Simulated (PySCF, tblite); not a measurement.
# C₂H₁₃BrSi₄: geometry, infrared bands and NMR shifts

Wanted: the infrared bands and NMR shifts of C₂H₁₃BrSi₄ (`C[Si](C)(Br)[SiH]([SiH3])[SiH3]`), by calculation.

Computed with tblite 0.8.0 and PySCF 2.14.0, with density-fitted response routines of our own, on a single molecule in the gas phase. Atoms are numbered from 0 throughout.

## (1) The starting structure

20 atoms, charge 0, multiplicity 1; geometry from: force field or distance geometry start.

Bonds of the start (Å): C0–Si1 1.86, Si1–C2 1.85, Si1–Br3 2.22, Si1–Si4 2.28, Si4–Si5 2.28, Si4–Si6 2.28, C0–H7 1.09, C0–H8 1.10, C0–H9 1.08, C2–H10 1.10, C2–H11 1.08, C2–H12 1.11, Si4–H13 1.50, Si5–H14 1.48, Si5–H15 1.50, Si5–H16 1.48, Si6–H17 1.49, Si6–H18 1.49, Si6–H19 1.49.

## (2) Optimising the geometry with GFN2-xTB

What the job is given:

```
{"job": {"kind": "relax", "xc": "GFN2-xTB", "basis": "xTB"}, "charge": 0, "multiplicity": 1}
C      1.497800    -0.765400     1.359900
Si     1.264100    -0.197000    -0.398000
C      2.149000     1.400300    -0.699000
Br     2.175500    -1.724600    -1.730300
Si    -0.952000     0.025900    -0.890300
Si    -2.014800    -1.937500    -0.447700
Si    -1.825900     1.564700     0.543000
H      1.012800    -1.723200     1.546600
H      1.073500    -0.045000     2.070100
H      2.546300    -0.877100     1.608700
H      2.014400     1.730100    -1.741300
H      3.209600     1.308600    -0.507400
H      1.753000     2.200100    -0.043900
H     -1.127300     0.453300    -2.321500
H     -1.518600    -3.012600    -1.328000
H     -1.762500    -2.323600     0.979100
H     -3.473700    -1.788600    -0.640100
H     -3.282900     1.736800     0.312000
H     -1.608900     1.117300     1.951700
H     -1.134600     2.868100     0.373400
```

Launch:

```sh
> OMP_NUM_THREADS=1 python probes_run.py task.json out
```

This one command runs all jobs of the session in turn.

Output:

```text
step      E/eV     max force
  0    -596.02669    1.308
  1    -596.10211    0.579
  2    -596.14049    0.437
  3    -596.15718    0.383
  4    -596.17626    0.293
  5    -596.19106    0.280
  6    -596.20526    0.362
  7    -596.21876    0.443
  8    -596.23221    0.356
  9    -596.24244    0.173
 10    -596.24970    0.160
 11    -596.25507    0.221
 12    -596.25953    0.231
 13    -596.26355    0.163
 14    -596.26671    0.106
 15    -596.26881    0.099
 16    -596.27070    0.134
 17    -596.27284    0.169
 18    -596.27479    0.145
 19    -596.27640    0.090
 20    -596.27780    0.094
 21    -596.27922    0.086
 22    -596.28070    0.098
 23    -596.28199    0.099
 24    -596.28311    0.083
 25    -596.28433    0.103
 26    -596.28593    0.116
 27    -596.28798    0.141
 28    -596.28996    0.130
 29    -596.29106    0.074
 30    -596.29154    0.078
 31    -596.29201    0.076
 32    -596.29265    0.102
 33    -596.29342    0.111
 34    -596.29408    0.071
 35    -596.29447    0.038
 36    -596.29471    0.049
 37    -596.29500    0.085
 38    -596.29549    0.110
 39    -596.29611    0.103
 40    -596.29665    0.065
 41    -596.29697    0.043
 42    -596.29717    0.050
 43    -596.29738    0.041
 44    -596.29765    0.059
 45    -596.29796    0.061
 46    -596.29825    0.048
 47    -596.29846    0.038
 48    -596.29861    0.031
 49    -596.29875    0.042
 50    -596.29889    0.051
 51    -596.29904    0.050
 52    -596.29920    0.036
 53    -596.29937    0.042
 54    -596.29957    0.045
 55    -596.29981    0.046
 56    -596.30004    0.040
 57    -596.30020    0.028
 58    -596.30029    0.029
 59    -596.30037    0.025
 60    -596.30047    0.026
 61    -596.30058    0.033
 62    -596.30074    0.042
 63    -596.30093    0.049
 64    -596.30115    0.047
 65    -596.30132    0.032
 66    -596.30140    0.020
 67    -596.30144    0.017
 68    -596.30147    0.016
 69    -596.30151    0.014
 70    -596.30154    0.015
 71    -596.30157    0.013
 72    -596.30159    0.010
```

Step by step: (not every step is listed)

```csv
step,energy from step 0 (eV),largest force (eV/Å)
0,0.0000,1.3075
1,-0.0754,0.5791
2,-0.1138,0.4370
3,-0.1305,0.3826
4,-0.1496,0.2930
5,-0.1644,0.2804
6,-0.1786,0.3622
7,-0.1921,0.4431
8,-0.2055,0.3557
13,-0.2369,0.1635
18,-0.2481,0.1454
23,-0.2553,0.0986
28,-0.2633,0.1298
33,-0.2667,0.1113
38,-0.2688,0.1104
43,-0.2707,0.0414
48,-0.2719,0.0309
53,-0.2727,0.0422
58,-0.2736,0.0285
63,-0.2742,0.0493
67,-0.2747,0.0170
68,-0.2748,0.0156
69,-0.2748,0.0143
70,-0.2749,0.0145
71,-0.2749,0.0129
72,-0.2749,0.0098
```

Close pairs (by a distance rule), those that changed most:

```csv
bond,before (Å),after (Å),change (Å)
Si1–Si4,2.281,2.347,+0.066
Si4–Si5,2.276,2.332,+0.056
Si1–C2,1.851,1.904,+0.054
Si1–Br3,2.222,2.274,+0.052
Si4–Si6,2.277,2.326,+0.049
C0–Si1,1.862,1.903,+0.040
Si5–H15,1.499,1.467,-0.032
Si6–H18,1.494,1.466,-0.028
```

The end geometry stands in the next job.

## (3) Harmonic vibrations with GFN2-xTB

What the job is given:

```
{"job": {"kind": "ir", "xc": "GFN2-xTB", "basis": "xTB"}, "charge": 0, "multiplicity": 1}
C      1.646600    -0.775517     1.391342
Si     1.228352    -0.153452    -0.357499
C      2.246127     1.419300    -0.699936
Br     2.159344    -1.713547    -1.725652
Si    -1.082005    -0.007420    -0.741505
Si    -2.116492    -2.086156    -0.520919
Si    -1.949382     1.718798     0.553679
H      1.206908    -1.751603     1.577992
H      1.260110    -0.091280     2.141078
H      2.718330    -0.867011     1.548539
H      2.142633     1.734071    -1.734925
H      3.306745     1.272318    -0.506626
H      1.903239     2.235998    -0.070855
H     -1.180578     0.405710    -2.161580
H     -1.570685    -3.103654    -1.415948
H     -1.935572    -2.567716     0.853325
H     -3.559441    -2.004355    -0.758185
H     -3.375831     1.935731     0.322526
H     -1.778933     1.411295     1.976721
H     -1.274616     2.999170     0.325392
```

Output:

```text
mode    cm-1     km/mol
  1       7.5      1.41
  2      33.4      0.06
  3      42.5      0.06
  4      44.7      2.89
  5      68.5      3.43
  6      78.5      1.19
  7     103.6      3.61
  8     111.6      0.61
  9     122.5      1.38
 10     126.4      3.49
 11     157.8      9.26
 12     162.4      2.42
 13     180.7     30.51
 14     302.2      0.66
 15     371.9     21.96
 16     393.8      9.35
 17     400.9      2.70
 18     402.2     10.15
 19     445.6     46.63
 20     474.7     31.79
 21     486.5      1.79
 22     583.0    299.53
 23     592.0    295.15
 24     696.4     27.95
 25     743.3      9.48
 26     759.7    828.93
 27     785.2    388.30
 28     787.8     77.40
 29     803.8     61.70
 30     809.8     43.84
 31     813.0     47.13
 32     817.2    267.78
 33     824.8    221.08
 34     833.6     67.92
 35     837.4    206.53
 36    1372.4     20.64
 37    1379.7     14.70
 38    1474.8      1.42
 39    1481.3      0.06
 40    1484.8      1.77
 41    1489.6      0.07
 42    2061.4    224.33
 43    2213.6     69.72
 44    2227.4    541.75
 45    2229.9    128.35
 46    2237.6    263.49
 47    2264.9    340.13
 48    2274.8    267.16
 49    3015.1     13.97
 50    3025.6     35.75
 51    3030.9      5.87
 52    3032.5     43.76
 53    3036.3     15.59
 54    3038.1      9.41
```

The strongest bands and the atoms that carry them (share of the mass-weighted mode):

```csv
cm⁻¹,km/mol,atoms
583,299.5,H13 80 %
592,295.1,H13 85 %
760,828.9,"H15 19 %, H16 18 %, H14 17 %, H18 12 %"
785,388.3,"H18 14 %, H17 14 %, H19 13 %, H11 12 %"
817,267.8,"H18 32 %, H16 15 %, H17 12 %, H19 11 %"
2227,541.8,"H18 70 %, H15 15 %, H19 11 %"
2265,340.1,H17 91 %
2275,267.2,H14 93 %
```

## (4) Shielding tensors: PBE0/pcSseg-1

Settings changed since step 3:

```diff
@@ -1,2 +1,2 @@
-{"job": {"kind": "ir", "xc": "GFN2-xTB", "basis": "xTB"}, "charge": 0, "multiplicity": 1}
+{"job": {"kind": "nmr", "xc": "PBE0", "basis": "pcSseg-1"}, "charge": 0, "multiplicity": 1}
 C      1.646600    -0.775517     1.391342
```

With the program's defaults for keys left out, this is: GIAO PBE0/pcSseg-1 NMR shielding, non-relativistic, gas phase.

Output:

```text
coarse grid: 75480 points
cycle   1  E = -3814.9576522143  dE = -1.187e+00  |g| = 7.955e-01  |ddm| = 4.022e+00
cycle   2  E = -3814.9520123172  dE =  5.640e-03  |g| = 5.545e-01  |ddm| = 8.552e-01
cycle   3  E = -3815.0101122373  dE = -5.810e-02  |g| = 1.543e-01  |ddm| = 5.910e-01
cycle   4  E = -3815.0164573871  dE = -6.345e-03  |g| = 2.242e-02  |ddm| = 1.691e-01
cycle   5  E = -3815.0165435305  dE = -8.614e-05  |g| = 4.065e-03  |ddm| = 3.095e-02
cycle   6  E = -3815.0165485270  dE = -4.997e-06  |g| = 1.244e-03  |ddm| = 8.071e-03
final grid: 153032 points
cycle   7  E = -3815.0165614146  dE =  1.341e-07  |g| = 1.488e-03  |ddm| = 4.150e-03
cycle   8  E = -3815.0165609962  dE =  4.184e-07  |g| = 1.914e-03  |ddm| = 4.862e-03
cycle   9  E = -3815.0165620595  dE = -1.063e-06  |g| = 1.074e-04  |ddm| = 2.747e-03
cycle  10  E = -3815.0165620628  dE = -3.309e-09  |g| = 7.397e-06  |ddm| = 1.464e-04
cycle  11  E = -3815.0165620628  dE = -1.637e-11  |g| = 2.904e-06  |ddm| = 1.357e-05
converged SCF energy = -3815.0165620628

GIAO shielding tensors (ppm)
atom      isotropic    diamagn.    paramagn.     s11        s22        s33       span
  0 C      178.597     256.299     -77.703    167.939    177.275    190.576     22.637
  1 Si     308.301     878.868    -570.567    281.689    295.731    347.483     65.794
  2 C      177.626     254.808     -77.182    166.796    175.196    190.888     24.092
  3 Br    2587.976    3126.432    -538.457   2436.371   2516.176   2811.381    375.010
  4 Si     481.792     883.235    -401.443    472.881    477.965    494.529     21.649
  5 Si     462.900     880.353    -417.454    447.179    465.417    476.102     28.923
  6 Si     464.450     880.925    -416.474    450.246    463.233    479.872     29.626
  7 H       30.998      32.523      -1.526     27.083     29.344     36.567      9.485
  8 H       31.477      33.266      -1.789     26.607     29.255     38.569     11.962
  9 H       30.920      30.136       0.784     26.545     28.580     37.634     11.089
 10 H       30.890      30.871       0.019     27.159     28.518     36.992      9.833
 11 H       30.784      29.467       1.317     26.345     28.661     37.347     11.002
 12 H       31.344      32.410      -1.066     26.176     29.269     38.587     12.411
 13 H       28.338      31.064      -2.726     24.816     26.333     33.865      9.049
 14 H       27.899      29.239      -1.340     23.330     27.281     33.085      9.755
 15 H       28.156      29.702      -1.546     24.571     26.635     33.262      8.691
 16 H       28.116      28.979      -0.863     24.072     25.627     34.651     10.579
 17 H       28.155      29.377      -1.222     24.093     25.654     34.718     10.625
 18 H       28.279      30.195      -1.916     24.673     26.768     33.397      8.724
 19 H       28.137      29.976      -1.839     23.956     26.877     33.579      9.623
```

Run time: 90 s. Hardware: 1 thread of Arm Neoverse N1, shared host; peak memory 1.1 GiB.

The references, computed at this level on geometries of the same kind, shield at (ppm): 1H TMS 31.72, 13C TMS 186.9, 29Si TMS 349.2, 79Br HBr 2622. Their shielding less the atom's gives the shift. The references are single molecules in the gas phase. Atoms listed in one row are averaged.

```csv
atoms,environment,σ (ppm),δ (ppm),δ scaled to CDCl3
"C0, C2",methyl carbon bonded to Si,178.1,8.8,6.7
"H14, H15, H16, H17, H18, H19",hydrogen on a silicon bonded to Si,28.12,3.59,–
H13,hydrogen on a silicon bonded to 3 Si,28.34,3.38,–
"H7, H8, H9, H10, H11, H12",hydrogen on a methyl carbon bonded to Si,31.07,0.65,0.72
Si1,"silicon bonded to 2 C, Br, Si",308.3,40.9,–
"Si5, Si6","silicon bonded to Si, 3 H",463.7,-114.5,–
Si4,"silicon bonded to 3 Si, H",481.8,-132.6,–
Br3,bromine bonded to Si,2588,34,–
```

The scaled column applies a straight-line fit of computed shieldings to shifts measured in CDCl3, with any fitted terms for Cl, Br or S neighbours (root-mean-square error 0.16 ppm for H, 1.9 ppm for C).

Charges from the same density, by scheme (e):

```csv
atoms,Mulliken,IAO,Hirshfeld,ESP fit
"C0, C2",-0.59,-0.71,-0.22,-0.66
Si1,0.73,0.77,0.30,0.46
Br3,-0.40,-0.30,-0.14,-0.21
Si4,-0.28,-0.03,0.08,-0.04
"Si5, Si6",0.26,0.32,0.22,0.26
```

Mayer bond orders: C0–Si1 0.96, Si1–C2 0.97, Si1–Br3 0.86, Si1–Si4 0.86, Si4–Si5 0.89, Si4–Si6 0.88.

## (5) Results

```
                                                                quantity                     value
                               strongest single infrared mode (GFN2-xTB)      760 cm⁻¹, 829 km/mol
                                            zero-point energy (GFN2-xTB)             82.3 kcal/mol
 13C shifts against TMS (PBE0/pcSseg-1, means over atoms taken as alike)                   8.8 ppm
  1H shifts against TMS (PBE0/pcSseg-1, means over atoms taken as alike)      3.59, 3.38, 0.65 ppm
29Si shifts against TMS (PBE0/pcSseg-1, means over atoms taken as alike)  40.9, -114.5, -132.6 ppm
                                 79Br shifts against HBr (PBE0/pcSseg-1)                    34 ppm
```

**Reading.** The optimisation took 72 steps and gained 0.275 eV; among the close pairs (by a distance rule), Si1–Si4 changed most, from 2.281 to 2.347 Å. All 54 modes are real, so the xTB geometry is a minimum. The strongest single mode, at 760 cm⁻¹, is spread over several atoms, H15, H16, H14, H18 among them. Unscaled tight-binding wavenumbers are off by several per cent, some by more. Its intensities can rank the bands wrongly. At PBE0/pcSseg-1: Shielding is most anisotropic at Br3 (span 375 ppm, paramagnetic term -538 ppm). Spin-orbit coupling is left out, which matters for shieldings and couplings at and beside the heavy atoms.
